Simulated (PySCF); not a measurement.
**CH3Cl2Pb− (SMILES [CH3][Pb-]([Cl])[Cl]): levels of theory compared**

Aim: a comparison of 6 runs (B2PLYP/def2-SVP, BLYP/def2-SVP, PBE0/def2-SVP, TPSS/def2-SVP, wB97M-V/def2-SVP, SCS-MP2/def2-SVP) of CH3Cl2Pb−. 

The results are computed with PySCF 2.14.0.

2 further runs of the same task are left out: 2 set aside as unsound or not needed.

## (1) The structure to begin with

CH3Cl2Pb−: 7 atoms, total charge -1, spin state singlet. As SMILES, `[CH3][Pb-]([Cl])[Cl]`. The C1–H7 distance was set to 1.952 Å, away from the relaxed value. At this shape a bond of the SMILES string is far longer than usual.

Bond lengths: C1–Pb2 2.401 Å, Pb2–Cl3 2.608 Å, Pb2–Cl4 2.609 Å, C1–H5 1.091 Å, C1–H6 1.085 Å. Angles: C1–Pb2–Cl3 96.4°, C1–Pb2–Cl4 96.3°, Cl3–Pb2–Cl4 107.3°, Pb2–C1–H5 109.8°, Pb2–C1–H6 112.2°, H5–C1–H6 107.4°.

## (2) The energy at B2PLYP/def2-SVP (core potential) (run 1)

The input, mol.xyz:

```xyz
7

C     -0.927192     0.634802    -0.590450
Pb     1.267988     0.638222    -1.563130
Cl     2.152418    -1.460168    -0.291140
Cl     2.141678     2.741822    -0.291910
H     -1.676252     0.491742    -1.370110
H     -1.154762     1.569902    -0.088940
H     -1.166290    -0.797300     0.714840
```

The input, run.py:

```python
from pyscf import gto, dft, mp

mol = gto.M(
    atom='mol.xyz',
    max_memory=1860,
    basis='def2-svp',
    charge=-1,
    ecp={'Pb': 'def2-svp'},
    verbose=4,
)

myscf = dft.RKS(mol, xc='0.53*HF + 0.47*B88, 0.73*LYP')
myscf.grids.level = 5
myscf.conv_tol = 1e-10
myscf.kernel()
if not myscf.converged:
    myscf = myscf.newton().run(myscf.mo_coeff, myscf.mo_occ)

pt = mp.MP2(myscf, frozen=15).run()
e_tot = myscf.e_tot + 0.27 * pt.e_corr
print('PT2 part  %.8f' % (0.27 * pt.e_corr))
print(f'total energy: {e_tot:.8f} hartree')
```

Launch:

```bash
$ OMP_NUM_THREADS=1 python run.py
```

Standard output:

```text
PySCF version 2.14.0

[... 85 lines left out ...]
converged SCF energy = -1152.05729336828
[... 1 line left out ...]
******** <class 'pyscf.mp.mp2.RMP2'> ********
nocc = 18, nmo = 76
frozen orbitals 15
E(RMP2) = -1152.70683624108  E_corr = -0.64954287280599
E(SCS-RMP2) = -1152.69671957869  E_corr = -0.63942621041356
E_corr(same-spin) = -0.16156758110034
E_corr(oppo-spin) = -0.48797529170565
PT2 part  -0.17537658
total energy: -1152.23266994 hartree
```

Wall time 19 s (1 thread of Intel Xeon Platinum 8488C (Sapphire Rapids), shared host); peak memory 0.48 GiB.

## (3) The energy at BLYP/def2-SVP (core potential) (run 2)

The input, calc.py:

```python
from pyscf import gto, dft

mol = gto.M(
    atom=[
    ('C', (-0.927192, 0.634802, -0.590450)),
    ('Pb', (1.267988, 0.638222, -1.563130)),
    ('Cl', (2.152418, -1.460168, -0.291140)),
    ('Cl', (2.141678, 2.741822, -0.291910)),
    ('H', (-1.676252, 0.491742, -1.370110)),
    ('H', (-1.154762, 1.569902, -0.088940)),
    ('H', (-1.166290, -0.797300, 0.714840)),
],
    max_memory=1860,
    ecp={'Pb': 'def2-svp'},
    charge=-1,
    spin=0,
    verbose=3,
    basis='def2-svp',
)

ks = dft.RKS(mol, xc='blyp')
ks.grids.level = 5
ks.conv_tol = 1e-10
ks.kernel()
if not ks.converged:
    ks = ks.newton().run(ks.mo_coeff, ks.mo_occ)

e_final = ks.e_tot
print('Final energy', e_final)
```

Launch:

```bash
$ OMP_NUM_THREADS=1 python calc.py
```

Standard output:

```text
converged SCF energy = -1152.848899557
Final energy -1152.8488995570028
```

It took 19 s on 1 thread of Intel Xeon Platinum 8488C (Sapphire Rapids), shared host; peak memory 0.48 GiB.

Runs 3 to 5 aren't shown in full; the table further down has their settings and results.

## (4) The energy at SCS-MP2/def2-SVP (core potential) (run 6)

The input, start.xyz:

```xyz
7

C     -0.927192     0.634802    -0.590450
Pb     1.267988     0.638222    -1.563130
Cl     2.152418    -1.460168    -0.291140
Cl     2.141678     2.741822    -0.291910
H     -1.676252     0.491742    -1.370110
H     -1.154762     1.569902    -0.088940
H     -1.166290    -0.797300     0.714840
```

The input, job.py:

```python
from pyscf import gto, scf, mp

mol = gto.M(
    atom='start.xyz',
    charge=-1,
    ecp={'Pb': 'def2-svp'},
    verbose=3,
    max_memory=1860,
    basis='def2-svp',
)

calc0 = scf.RHF(mol)
calc0.conv_tol = 1e-10
calc0.kernel()
if not calc0.converged:
    calc0 = calc0.newton().run(calc0.mo_coeff, calc0.mo_occ)

pt = mp.MP2(calc0, frozen=15).run()
e_final = calc0.e_tot + 1.2 * pt.e_corr_os + pt.e_corr_ss / 3
print(f'total energy: {e_final:.8f} hartree')
```

Launch:

```bash
$ OMP_NUM_THREADS=1 python job.py
```

Standard output:

```text
converged SCF energy = -1150.13406665037
E(RMP2) = -1150.6516150296  E_corr = -0.51754837923308
E(SCS-RMP2) = -1150.64370285339  E_corr = -0.509636203019117
total energy: -1150.64370285 hartree
```

Wall time 2 s (1 thread of Intel Xeon Platinum 8488C (Sapphire Rapids), shared host); peak memory 0.22 GiB.

## (5) The series

```csv
run,level,frozen core orbitals,nlc grid,energy (Eh),HOMO energy (eV),LUMO energy (eV),HOMO–LUMO gap (eV),wall time
1,B2PLYP/def2-SVP (core potential),15,–,-1152.232670,-2.66,3.82,6.48,19 s
2,BLYP/def2-SVP (core potential),–,–,-1152.848900,-0.58,1.94,2.53,19 s
3,PBE0/def2-SVP (core potential),–,–,-1152.551735,-1.85,2.59,4.44,17 s
4,TPSS/def2-SVP (core potential),–,–,-1152.913332,-0.91,1.88,2.79,34 s
5,wB97M-V/def2-SVP (core potential),–,1,-1152.754533,-3.78,4.53,8.31,1.7 min
6,SCS-MP2/def2-SVP (core potential),15,–,-1150.643703,-4.12,5.72,9.84,2 s
```

## (6) Summary of results

| quantity | value |
| --- | --- |
| run 6: total energy | -1150.64370 Eh |
| run 6: HOMO energy (Hartree–Fock orbitals) | -4.12 eV |
| run 6: LUMO energy (Hartree–Fock orbitals) | 5.72 eV |
| run 6: HOMO–LUMO gap (to an unbound level, set by the basis) | 9.84 eV |
| run 6: correlation energy (15 core orbitals frozen) | -509.6 mEh |

What this shows: Over runs 1, 2, 3, 4, 5 the HOMO–LUMO gap runs from 2.53 eV (BLYP/def2-SVP) to 8.31 eV (wB97M-V/def2-SVP). The empty levels of an anion lie above zero and hang on the basis. Totals of different functionals can't be ranked against each other. All runs together took 3.2 min, the longest 1.7 min.
